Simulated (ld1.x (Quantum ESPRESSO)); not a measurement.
# Cadmium: generating and testing an RRKJ potential, part 2 of 2

Aim: build the potential from the settings below, then test how well it stands in for the atom: other configurations, scattering, ghost states and the plane-wave cutoff that it needs.

ld1.x (Quantum ESPRESSO) 7.5; LDA (PW92), scalar-relativistic. The steps go on from the part before.

**3. Transferability test**

Cd.test.in

```
 &input
   title='Cd', zed=48., rel=1, dft='PW', iswitch=2,
   config='[Kr] 4d10 5s1 5p0 5d-2'
 /
 &test
   file_pseudo='Cd.UPF', nconf=8,
   configts(1)='5s1 5p0',
   configts(2)='5s2 5p0',
   configts(3)='5s1.5 5p0',
   configts(4)='5s1 5p1',
   configts(5)='5s0 5p2',
   configts(6)='5s0 5p1',
   configts(7)='5s1 5p0', lsdts(7)=1,
   configts(8)='5s1.5 5p0', lsdts(8)=1
 /
```

On the command line:

```
ld1.x < Cd.test.in > Cd.test.out
```

Cd.test.out, the pseudopotential blocks:

```text
     ---------------------- Testing the pseudopotential ----------------------

     Cd
     scalar relativistic calculation

     atomic number is 48.00   valence charge is  2.00
     dft =PW   lsd =0 sic =0 latt =0  beta=0.20 tr2=1.0E-14
     mesh =1239 r(mesh) =  99.86297 xmin = -7.00 dx = 0.01250

     n l     nl             e AE (Ry)        e PS (Ry)    De AE-PS (Ry)
     1 0     5S   1( 1.00)       -0.98867       -0.98867        0.00000
     2 1     5P   1( 0.00)       -0.55934       -0.55934        0.00000

     eps = 9.8E-18  iter =  7

     Etot =  -11178.515017 Ry,   -5589.257509 Ha, -152091.444898 eV
     Etotps =    -7.240930 Ry,      -3.620465 Ha,     -98.517868 eV

     Ekin =       0.456571 Ry,       0.228286 Ha,       6.211967 eV
     Encl =      -1.322415 Ry,      -0.661207 Ha,     -17.992370 eV
     Ehrt =       0.343304 Ry,       0.171652 Ha,       4.670891 eV
     Ecxc =      -6.557678 Ry,      -3.278839 Ha,     -89.221748 eV
     (Ecc =      -5.938459 Ry,      -2.969229 Ha,     -80.796849 eV)
     Epseu=      -0.160713 Ry,      -0.080356 Ha,      -2.186607 eV

     ---------------------- End of pseudopotential test ----------------------

     ---------------------- Testing the pseudopotential ----------------------

     Cd
     scalar relativistic calculation

     atomic number is 48.00   valence charge is  2.00
     dft =PW   lsd =0 sic =0 latt =0  beta=0.20 tr2=1.0E-14
     mesh =1239 r(mesh) =  99.86297 xmin = -7.00 dx = 0.01250

     n l     nl             e AE (Ry)        e PS (Ry)    De AE-PS (Ry)
     1 0     5S   1( 2.00)       -0.43769       -0.42687       -0.01082  !
     2 1     5P   1( 0.00)       -0.09743       -0.09393       -0.00351

     eps = 6.1E-15  iter =  9

     Etot =  -11179.222207 Ry,   -5589.611104 Ha, -152101.066704 eV
     Etotps =    -7.941297 Ry,      -3.970649 Ha,    -108.046856 eV
     dEtot_ae =      -0.707190 Ry
     dEtot_ps =      -0.700368 Ry,   Delta E=      -0.006822 Ry

     Ekin =       0.752233 Ry,       0.376117 Ha,      10.234658 eV
     Encl =      -2.570155 Ry,      -1.285078 Ha,     -34.968741 eV
     Ehrt =       1.245914 Ry,       0.622957 Ha,      16.951530 eV
     Ecxc =      -7.082867 Ry,      -3.541434 Ha,     -96.367320 eV
     (Ecc =      -5.938459 Ry,      -2.969229 Ha,     -80.796849 eV)
     Epseu=      -0.286423 Ry,      -0.143211 Ha,      -3.896982 eV

     ---------------------- End of pseudopotential test ----------------------

     ---------------------- Testing the pseudopotential ----------------------

     Cd
     scalar relativistic calculation

     atomic number is 48.00   valence charge is  2.00
     dft =PW   lsd =0 sic =0 latt =0  beta=0.20 tr2=1.0E-14
     mesh =1239 r(mesh) =  99.86297 xmin = -7.00 dx = 0.01250

     n l     nl             e AE (Ry)        e PS (Ry)    De AE-PS (Ry)
     1 0     5S   1( 1.50)       -0.70439       -0.69668       -0.00771  !
     2 1     5P   1( 0.00)       -0.31678       -0.31291       -0.00386

     eps = 9.7E-15  iter =  7

     Etot =  -11178.937574 Ry,   -5589.468787 Ha, -152097.194076 eV
     Etotps =    -7.661421 Ry,      -3.830711 Ha,    -104.238949 eV
     dEtot_ae =      -0.422557 Ry
     dEtot_ps =      -0.420492 Ry,   Delta E=      -0.002065 Ry

     Ekin =       0.627073 Ry,       0.313537 Ha,       8.531768 eV
     Encl =      -1.962440 Ry,      -0.981220 Ha,     -26.700355 eV
     Ehrt =       0.738077 Ry,       0.369038 Ha,      10.042048 eV
     Ecxc =      -6.833929 Ry,      -3.416964 Ha,     -92.980340 eV
     (Ecc =      -5.938459 Ry,      -2.969229 Ha,     -80.796849 eV)
     Epseu=      -0.230203 Ry,      -0.115101 Ha,      -3.132069 eV

     ---------------------- End of pseudopotential test ----------------------

     ---------------------- Testing the pseudopotential ----------------------

     Cd
     scalar relativistic calculation

     atomic number is 48.00   valence charge is  2.00
     dft =PW   lsd =0 sic =0 latt =0  beta=0.20 tr2=1.0E-14
     mesh =1239 r(mesh) =  99.86297 xmin = -7.00 dx = 0.01250

     n l     nl             e AE (Ry)        e PS (Ry)    De AE-PS (Ry)
     1 0     5S   1( 1.00)       -0.53047       -0.52554       -0.00493
     2 1     5P   1( 1.00)       -0.16577       -0.16400       -0.00177

     eps = 1.7E-15  iter =  7

     Etot =  -11178.870254 Ry,   -5589.435127 Ha, -152096.278134 eV
     Etotps =    -7.594513 Ry,      -3.797256 Ha,    -103.328612 eV
     dEtot_ae =      -0.355236 Ry
     dEtot_ps =      -0.353583 Ry,   Delta E=      -0.001653 Ry

     Ekin =       0.754489 Ry,       0.377245 Ha,      10.265347 eV
     Encl =      -2.369691 Ry,      -1.184845 Ha,     -32.241287 eV
     Ehrt =       1.058584 Ry,       0.529292 Ha,      14.402775 eV
     Ecxc =      -6.889884 Ry,      -3.444942 Ha,     -93.741649 eV
     (Ecc =      -5.938459 Ry,      -2.969229 Ha,     -80.796849 eV)
     Epseu=      -0.148011 Ry,      -0.074006 Ha,      -2.013798 eV

     ---------------------- End of pseudopotential test ----------------------

     ---------------------- Testing the pseudopotential ----------------------

     Cd
     scalar relativistic calculation

     atomic number is 48.00   valence charge is  2.00
     dft =PW   lsd =0 sic =0 latt =0  beta=0.20 tr2=1.0E-14
     mesh =1239 r(mesh) =  99.86297 xmin = -7.00 dx = 0.01250

     n l     nl             e AE (Ry)        e PS (Ry)    De AE-PS (Ry)
     1 0     5S   1( 0.00)       -0.60429       -0.60491        0.00061
     2 1     5P   1( 2.00)       -0.21632       -0.21616       -0.00016

     eps = 2.0E-15  iter =  9

     Etot =  -11178.493681 Ry,   -5589.246840 Ha, -152091.154595 eV
     Etotps =    -7.219082 Ry,      -3.609541 Ha,     -98.220610 eV
     dEtot_ae =       0.021337 Ry
     dEtot_ps =       0.021848 Ry,   Delta E=      -0.000511 Ry

     Ekin =       0.804531 Ry,       0.402266 Ha,      10.946205 eV
     Encl =      -2.243696 Ry,      -1.121848 Ha,     -30.527046 eV
     Ehrt =       0.947225 Ry,       0.473613 Ha,      12.887655 eV
     Ecxc =      -6.727142 Ry,      -3.363571 Ha,     -91.527424 eV
     (Ecc =      -5.938459 Ry,      -2.969229 Ha,     -80.796849 eV)

     ---------------------- End of pseudopotential test ----------------------

     ---------------------- Testing the pseudopotential ----------------------

     Cd
     scalar relativistic calculation

     atomic number is 48.00   valence charge is  2.00
     dft =PW   lsd =0 sic =0 latt =0  beta=0.20 tr2=1.0E-14
     mesh =1239 r(mesh) =  99.86297 xmin = -7.00 dx = 0.01250

     n l     nl             e AE (Ry)        e PS (Ry)    De AE-PS (Ry)
     1 0     5S   1( 0.00)       -1.06412       -1.07234        0.00822  !
     2 1     5P   1( 1.00)       -0.62382       -0.62816        0.00435

     eps = 2.2E-15  iter =  5

     Etot =  -11178.080848 Ry,   -5589.040424 Ha, -152085.537718 eV
     Etotps =    -6.804821 Ry,      -3.402410 Ha,     -92.584304 eV
     dEtot_ae =       0.434170 Ry
     dEtot_ps =       0.436109 Ry,   Delta E=      -0.001939 Ry

     Ekin =       0.523857 Ry,       0.261929 Ha,       7.127443 eV
     Encl =      -1.223536 Ry,      -0.611768 Ha,     -16.647052 eV
     Ehrt =       0.272818 Ry,       0.136409 Ha,       3.711882 eV
     Ecxc =      -6.377961 Ry,      -3.188980 Ha,     -86.776578 eV
     (Ecc =      -5.938459 Ry,      -2.969229 Ha,     -80.796849 eV)

     ---------------------- End of pseudopotential test ----------------------

     ---------------------- Testing the pseudopotential ----------------------

     Cd
     scalar relativistic calculation

     atomic number is 48.00   valence charge is  2.00
     dft =PW   lsd =1 sic =0 latt =0  beta=0.20 tr2=1.0E-14
     mesh =1239 r(mesh) =  99.86297 xmin = -7.00 dx = 0.01250

     n l     nl             e AE (Ry)        e PS (Ry)    De AE-PS (Ry)
     1 0     5S   1( 1.00)       -1.01441       -1.01470        0.00029
     2 1     5P   1( 0.00)       -0.58205       -0.58195       -0.00010
     1 0     5S   2( 0.00)       -0.95378       -0.95475        0.00097
     2 1     5P   2( 0.00)       -0.52721       -0.52821        0.00100

     eps = 3.1E-15  iter =  9

     Etot =  -11178.529981 Ry,   -5589.264990 Ha, -152091.648486 eV
     Etotps =    -7.255751 Ry,      -3.627876 Ha,     -98.719525 eV
     dEtot_ae =      -0.014963 Ry
     dEtot_ps =      -0.014822 Ry,   Delta E=      -0.000142 Ry

     Ekin =       0.462550 Ry,       0.231275 Ha,       6.293317 eV
     Encl =      -1.325763 Ry,      -0.662882 Ha,     -18.037926 eV
     Ehrt =       0.344044 Ry,       0.172022 Ha,       4.680957 eV
     Ecxc =      -6.573280 Ry,      -3.286640 Ha,     -89.434032 eV
     (Ecc =      -5.938459 Ry,      -2.969229 Ha,     -80.796849 eV)
     Epseu=      -0.163302 Ry,      -0.081651 Ha,      -2.221840 eV

     ---------------------- End of pseudopotential test ----------------------

     ---------------------- Testing the pseudopotential ----------------------

     Cd
     scalar relativistic calculation

     atomic number is 48.00   valence charge is  2.00
     dft =PW   lsd =1 sic =0 latt =0  beta=0.20 tr2=1.0E-14
     mesh =1239 r(mesh) =  99.86297 xmin = -7.00 dx = 0.01250

     n l     nl             e AE (Ry)        e PS (Ry)    De AE-PS (Ry)
     1 0     5S   1( 1.00)       -0.71643       -0.70881       -0.00762  !
     2 1     5P   1( 0.00)       -0.32673       -0.32281       -0.00392
     1 0     5S   2( 0.50)       -0.69063       -0.68291       -0.00771  !
     2 1     5P   2( 0.00)       -0.30529       -0.30152       -0.00378

     eps = 5.7E-15  iter = 14

     Etot =  -11178.940790 Ry,   -5589.470395 Ha, -152097.237823 eV
     Etotps =    -7.664650 Ry,      -3.832325 Ha,    -104.282870 eV
     dEtot_ae =      -0.425772 Ry
     dEtot_ps =      -0.423720 Ry,   Delta E=      -0.002052 Ry

     Ekin =       0.628520 Ry,       0.314260 Ha,       8.551455 eV
     Encl =      -1.963298 Ry,      -0.981649 Ha,     -26.712027 eV
     Ehrt =       0.738470 Ry,       0.369235 Ha,      10.047398 eV
     Ecxc =      -6.837565 Ry,      -3.418783 Ha,     -93.029815 eV
     (Ecc =      -5.938459 Ry,      -2.969229 Ha,     -80.796849 eV)
     Epseu=      -0.230777 Ry,      -0.115389 Ha,      -3.139881 eV

     ---------------------- End of pseudopotential test ----------------------
```

Energies count from the reference configuration 5s1 5p0; the error is all-electron less pseudo. Spin-polarised rows fill open shells by Hund's rule and count from the unpolarised reference. The frozen-core shift comes from a second all-electron run, not shown, with the core orbitals held at their reference shape; it is that run's ΔE less the relaxed one.

```tsv
valence configuration	charge	ΔE all-electron (eV)	error AE − PS (meV)	frozen-core shift (meV)
5s2 5p0	0	-9.622	-93	+112
5s1.5 5p0	+0.5	-5.749	-28	+34
5s1 5p1	0	-4.833	-22	+26
5s0 5p2	0	0.290	-7.0	+5.2
5s0 5p1	+1	5.907	-26	+29
5s1 5p0 (spin-polarised)	+1	-0.204	-1.9	+8.2
5s1.5 5p0 (spin-polarised)	+0.5	-5.793	-28	+35
```

**4. Logarithmic derivatives**

Taken from the files of the generation run. The phase is arctan(r·u′/u) with u = r·R, unwrapped, with energies in Ry. A pole is an energy at which the radial function vanishes at the test radius. The pseudo phase is shifted by a multiple of π to meet the all-electron one at the reference energy. Levels narrower than the energy grid can be missing from the poles. The last column is the largest difference on the grid between −1 and +1 Ry.

| channel | radius (bohr) | reference (Ry) | poles AE | poles PS | window around the reference with phases within 0.05 rad (Ry) | largest difference near zero (rad) |
| --- | --- | --- | --- | --- | --- | --- |
| s | 3.23 | -0.99 | -0.33, 4.84 | -0.36, 1.81 | below 0.3 | 0.365 |
| p | 3.23 | -0.56 | 0.56 | 0.52, 4.71 | below 1.6 | 0.012 |
| d | 3.23 | 0.50 | -1.48, 2.22 | 1.99 | -1.1 to 2.5 | 0.035 |

Phases (rad) along the scan:

```
E (Ry)    s AE    s PS    d AE    d PS
 -3.00   1.339   1.338   1.376  -1.756
 -2.52   1.296   1.294   1.353  -1.774
 -2.04   1.213   1.210   1.310  -1.797
 -1.56   0.963   0.957  -0.096  -1.831
 -1.08  -0.679  -0.680  -1.835  -1.883
 -0.60  -1.463  -1.467  -1.947  -1.976
 -0.12  -1.626  -1.642  -2.173  -2.195
  0.36  -1.723  -1.778  -3.008  -3.013
  0.84  -1.831  -2.196  -4.196  -4.207
  1.32  -2.034  -4.425  -4.521  -4.542
  1.80  -2.735  -4.710  -4.646  -4.676
  2.28  -4.046  -4.827  -4.720  -4.763
  2.76  -4.424  -4.952  -4.779  -4.847
  3.24  -4.556  -5.219  -4.842  -4.970
  3.72  -4.624  -6.305  -4.934  -5.278
  4.20  -4.669  -7.353  -5.133  -6.583
  4.68  -4.703  -7.600  -6.012  -7.429
```

**5. Cutoff and ghost test in a Bessel basis**

This step uses the generator's waves and projectors in a separate script. Basis: spherical Bessel functions vanishing at 20 bohr, q² up to the cutoff; potential fixed at the reference.

All-electron valence levels (Ry): 5s -0.9887, 5p -0.5593. The lowest levels of each channel (Ry) by cutoff; the last column sums, over occupied levels, occupation times the distance from the level at 400 Ry. A positive value at high cutoff is not a bound level.

```
cutoff (Ry)     s #1     d #1     p #1     f #1  Σ f·Δε (mRy)
          8  -0.9481  -0.2188  -0.5582  -0.0506          40.6
         10  -0.9485  -0.2279  -0.5590  -0.0506          40.2
         15  -0.9554  -0.4162  -0.5592  -0.0506          33.3
         18  -0.9649  -2.6162  -0.5593  -0.0506          23.7
         25  -0.9791  -5.4909  -0.5593  -0.0506           9.5
         30  -0.9859  -6.0097  -0.5593  -0.0506           2.7
         35  -0.9883  -6.0459  -0.5593  -0.0506           0.4
         40  -0.9886  -6.0560  -0.5593  -0.0506           0.1
         45  -0.9886  -6.0658  -0.5593  -0.0506           0.1
        400  -0.9887  -6.0735  -0.5593  -0.0506           0.0
```

The sum stays within 10 mRy from 25 Ry and within 1 mRy from 35 Ry. The sum leaves out empty levels, which can need more. Ghost test: ghost state, bound below the all-electron valence or empty levels of the same l: d at -82.6 eV.

**6. What came out**

This closing draws on all 2 parts.

```
                                                quantity                 value
               cutoffs for 10 and 1 mRy, occupied levels       25 Ry and 35 Ry
                                            bound ghosts        d at -82.63 eV
         largest test error (AE − PS), unpolarised tests  -93 meV, for 5s2 5p0
largest phase difference near zero energy, channels read             0.365 rad
```

What this shows: A bound ghost (d) makes it unfit for use: electrons can fall into a state that the atom doesn't have. By total energies transferability is fair: the largest error is 93 meV on 9.6 eV, for 5s2 5p0. Freezing the core accounts for most of it. The potential is soft on the atom at that tolerance: the looser tolerance needs 25 Ry. Near zero energy the largest phase difference among the channels read is 0.36 rad, in the s channel. In the s channel the atom's pole at 4.84 Ry sits lower, at 1.81 Ry, in the pseudo curve.

The run behind this took 1.5 s (wall time) on one thread of Arm Neoverse V2. The machine was shared with other jobs, which can slow a run.
